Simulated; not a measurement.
Runs of the program on CsLi2. Symmetry: P-6m2, No. 187, hexagonal system. Conventional cell: a = 3.966 Å, b = 3.966 Å, c = 10.028 Å, α = 90.00°, β = 90.00°, γ = 120.00°. Cs (site symmetry -6m2) has 6 Cs at 3.97 Å and 6 Li at 4.18 Å as nearest neighbours. Li (site symmetry 3m) is surrounded by 1 Li at 3.04 Å. The cell was built by a generator and needn't be a form met in nature.

```tsv
task	level	cell	k mesh	points for each segment of the path	gap on the mesh (eV)	pressure (GPa)	relaxed volume (Å³/atom)	largest force (eV/Å)
relaxation of cell and atoms	BLYP	relaxed	8 × 8 × 3	-	none	0.0	52.25	-
relaxation of cell and atoms	PBEsol	relaxed	8 × 8 × 3	-	none	0.0	41.46	-
relaxation of cell and atoms	revPBE	relaxed	8 × 8 × 3	-	none	0.0	(b)	0.01
band structure	PBEsol	as given	6 × 6 × 3	14	none	(a)	-	0.01
relaxation of cell and atoms	LDA	relaxed	8 × 8 × 3	-	none	0.0	37.47	-
relaxation of cell and atoms	RPBE	relaxed	8 × 8 × 3	-	none	0.0	50.66	-
```

Alike in all rows: potentials or basis built-in PAW; no spin polarisation; cutoff (eV) 420; smearing fermi-dirac 0.05 eV.

Problem. Fill in the values left out.

Solution. (a) -0.3; (b) 49.80.

Caveats: the PAW data sets come from PBE, with cores solved anew for the run's functional, which leaves a small shift of forces and pressure; the plane-wave basis is chosen anew once the cell has moved, so the energies of steps on either side of that aren't comparable (some runs); spin-orbit coupling is left out, which moves the levels of the heavy elements (some runs); the volume moved by over 15 % (some runs).

A k mesh can miss the band edges, and the runs leave out spin-orbit coupling on Cs.

A gap of «none» marks a metal or a gap under the smearing width.

Runs at the PBE level aren't shown here.

Wall-clock times with 3 atoms in the input: PBEsol band structure, 7 s; revPBE cell relaxation, 10 s; PBEsol cell relaxation, 12 s; RPBE cell relaxation, 14 s; LDA cell relaxation, 15 s; BLYP cell relaxation, 15 s. They ran on 2 threads of Arm Neoverse V2. Launch command: `dft run input.yaml --threads 2 --pin off --max-ram 5632MiB --backend cpu --events-out ev --progress --plain --runs-dir out`. Each time covers all that its run computed. The hosts were shared, and the program was a development build.
